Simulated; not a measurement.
# As2S3, 30 atoms: a single-point run on a GPU

Wanted: the ground state of As2S3 in a cell of 30 atoms at the typed geometry; the run's time is noted too.

Method: DFT, PBE, PAW, task scf, in a development build.

### 1 The structure to begin with

It takes space group P1 (No. 1, triclinic). The conventional cell has a = 8.862 Å, b = 9.136 Å, c = 9.501 Å, α = 90.00°, β = 90.00°, γ = 90.00°. As (site symmetry 1) is surrounded by 2 S at 2.19 to 2.27 Å. As (site symmetry 1) has 3 S at 2.17 to 2.43 Å as nearest neighbours. As (site symmetry 1) is surrounded by 3 S at 2.26 to 2.34 Å. As (site symmetry 1) is surrounded by 3 S at 2.26 to 2.28 Å. As (site symmetry 1) is surrounded by 3 S at 2.18 to 2.27 Å. Around As (site symmetry 1) lie 3 S at 2.24 to 2.39 Å. As (site symmetry 1) has 3 S at 2.18 to 2.30 Å as nearest neighbours. As (site symmetry 1) is surrounded by 3 S at 2.18 to 2.35 Å. Only part of the 30 independent sites is listed.

Coordinates:

```cif
data_structure
_symmetry_space_group_name_H-M 'P 1'
_symmetry_Int_Tables_number 1
_cell_length_a 9.1359
_cell_length_b 9.5013
_cell_length_c 8.8618
_cell_angle_alpha 90.000
_cell_angle_beta 90.000
_cell_angle_gamma 90.000
_cell_volume 769.23
loop_
_atom_site_label
_atom_site_type_symbol
_atom_site_fract_x
_atom_site_fract_y
_atom_site_fract_z
_atom_site_occupancy
As1 As 0.74050 0.76363 0.21328 1
As2 As 0.63427 0.34646 0.40981 1
As3 As 0.81603 0.60233 0.72361 1
As4 As 0.29429 0.84241 0.88757 1
As5 As 0.05487 0.84859 0.42348 1
As6 As 0.51959 0.57416 0.03356 1
As7 As 0.89318 0.12001 0.67715 1
As8 As 0.77356 0.16696 0.05646 1
As9 As 0.24893 0.33386 0.42819 1
As10 As 0.31874 0.99979 0.24566 1
As11 As 0.51876 0.06240 0.59407 1
As12 As 0.16729 0.46578 0.92489 1
S1 S 0.33647 0.05509 0.99977 1
S2 S 0.53633 0.79220 0.90012 1
S3 S 0.04650 0.50544 0.70135 1
S4 S 0.29768 0.16345 0.60330 1
S5 S 0.94659 0.67078 0.31567 1
S6 S 0.39108 0.46475 0.83617 1
S7 S 0.82930 0.33214 0.22473 1
S8 S 0.98896 0.14337 0.91433 1
S9 S 0.17761 0.68565 0.04005 1
S10 S 0.43505 0.38165 0.27657 1
S11 S 0.74314 0.51030 0.95732 1
S12 S 0.91053 0.89720 0.62213 1
S13 S 0.13885 0.17086 0.28558 1
S14 S 0.82361 0.97855 0.18634 1
S15 S 0.64204 0.52599 0.56159 1
S16 S 0.53713 0.03805 0.33901 1
S17 S 0.65978 0.19543 0.72881 1
S18 S 0.25728 0.75590 0.53487 1
```

### 2 Running it

Input file input.yaml:

```yaml
crystal:
  lattice:
    - [9.135883, 0.0, 0.0]
    - [0.0, 9.501318, 0.0]
    - [0.0, 0.0, 8.861806]
  atoms:
    - { symbol: As, position: [0.740495, 0.763634, 0.213278] }
    - { symbol: As, position: [0.634272, 0.346458, 0.409814] }
    - { symbol: As, position: [0.816027, 0.602335, 0.723608] }
    - { symbol: As, position: [0.294285, 0.842406, 0.887572] }
    - { symbol: As, position: [0.05487, 0.848587, 0.423482] }
    - { symbol: As, position: [0.519594, 0.574163, 0.033563] }
    - { symbol: As, position: [0.893178, 0.120009, 0.677152] }
    - { symbol: As, position: [0.773557, 0.166963, 0.056463] }
    - { symbol: As, position: [0.248931, 0.333855, 0.428191] }
    - { symbol: As, position: [0.318742, 0.999793, 0.24566] }
    - { symbol: As, position: [0.518764, 0.0624, 0.594066] }
    - { symbol: As, position: [0.167292, 0.465781, 0.924889] }
    - { symbol: S, position: [0.33647, 0.055094, 0.999774] }
    - { symbol: S, position: [0.536326, 0.792199, 0.900123] }
    - { symbol: S, position: [0.046499, 0.505441, 0.701352] }
    - { symbol: S, position: [0.297684, 0.163451, 0.603298] }
    - { symbol: S, position: [0.946588, 0.670785, 0.315674] }
    - { symbol: S, position: [0.391082, 0.464747, 0.836166] }
    - { symbol: S, position: [0.8293, 0.332135, 0.224728] }
    - { symbol: S, position: [0.988962, 0.143371, 0.914334] }
    - { symbol: S, position: [0.177613, 0.68565, 0.040046] }
    - { symbol: S, position: [0.435048, 0.381647, 0.276569] }
    - { symbol: S, position: [0.743138, 0.510304, 0.957322] }
    - { symbol: S, position: [0.910528, 0.897204, 0.622125] }
    - { symbol: S, position: [0.138852, 0.170855, 0.285581] }
    - { symbol: S, position: [0.823611, 0.978548, 0.186336] }
    - { symbol: S, position: [0.642045, 0.525989, 0.561586] }
    - { symbol: S, position: [0.537129, 0.038048, 0.339006] }
    - { symbol: S, position: [0.659781, 0.195435, 0.72881] }
    - { symbol: S, position: [0.257277, 0.755901, 0.534875] }
kpoints:
  mp_grid: { grid: [1, 1, 1] }
hamiltonian:
  xc: pbe
  pseudopotentials: { kind: paw }
magnetization:
  spin_polarized: false
scf:
  occupations: { method: fermi_dirac }
  lower_state_search: "off"
  eigensolver: { kind: davidson, mixed_precision: true }
  mixing: { preconditioner: ldos }
basis:
  ecutwfc: 400.0
```

Started as:

```
$ dft run input.yaml --threads 8 --max-ram=12GiB --events-out ev
```

The file ev holds the program's event stream: a line an event, wall_s in seconds from launch. Shown abridged and rounded, without the events on hardware, phases and memory, routine notices, empty fields, tables of k points and occupations, and bookkeeping fields. The stream was stored slimmed: long arrays are kept only as their count, sum of squares and largest size, and of events that repeat many times not all were kept.

ev, shortened:

```text
{"event":"step_started","wall_s":0.029,"data":{"kind":"scf"}}
{"event":"scf_started","wall_s":0.271,"data":{"index":0,"role":"production"}}
{"event":"scf_iter","wall_s":0.719,"data":{"iter":1,"output_side_evaluated":false,"harris_foulkes_ev":-74508.159246,"e_count_term_ev":0.0,"delta":0.03252,"dr2_ev":8.989049,"dr2_onsite_ev":8.094007,"dr2_onsite_gated":true,"dr2_pauli_tau_gated":false,"ethr_ev":0.00311,"mixer_reset":false}}
[...]
{"event":"finished","wall_s":2.333,"data":{"n_iterations":16,"converged":true,"free_energy_ev":-74506.205694,"memory":{"peak_rss_gib":2.002441}}}
{"event":"device_alloc_peak","wall_s":2.340,"data":{"alloc_peak_gib":[2.206253]}}
{"event":"step_finished","wall_s":2.341,"data":{"kind":"scf"}}
```

Wall time 3.1 s (1 × NVIDIA GB300 with 8 threads of Arm Neoverse V2 (Grace), shared host); peak host memory 2 GiB. Peak allocation on the GPU: 2.2 GiB.

### 3 What the events give

Residual in the first SCF:

pass, log10 dr2 and a bar:
```
        1        1.0 ###########################
        2        2.0 ##############################
        3        0.4 #########################
        4        0.6 ##########################
        6       -0.5 ######################
        7       -1.3 ####################
        8       -1.9 ##################
        9       -3.2 ##############
       10       -3.6 #############
       11       -4.2 ###########
       13       -5.8 ######
       14       -6.3 ####
       15       -7.0 ##
       16       -7.8
```

Time by stage:

```tsv
stage	seconds	share (%)
start-up	0.27	12
first SCF	2.1	88
all after it	0.019	1
```

### 4 What came out

```
                      quantity                                                                            value
time per pass of the first SCF                                                                           0.13 s
                   free energy                                              -74506.2057 eV (-2483.5402 eV/atom)
          electrons solved for                                                                              288
             SCF passes in all                                                                               16
                     wall time  3.1 s (1 × NVIDIA GB300 with 8 threads of Arm Neoverse V2 (Grace), shared host)
```

What this shows: The largest share of the engine's clock (88 %) was the first SCF. With sampling this coarse (it equals a supercell 9 Å thick at its thinnest) the numbers aren't converged for the crystal.
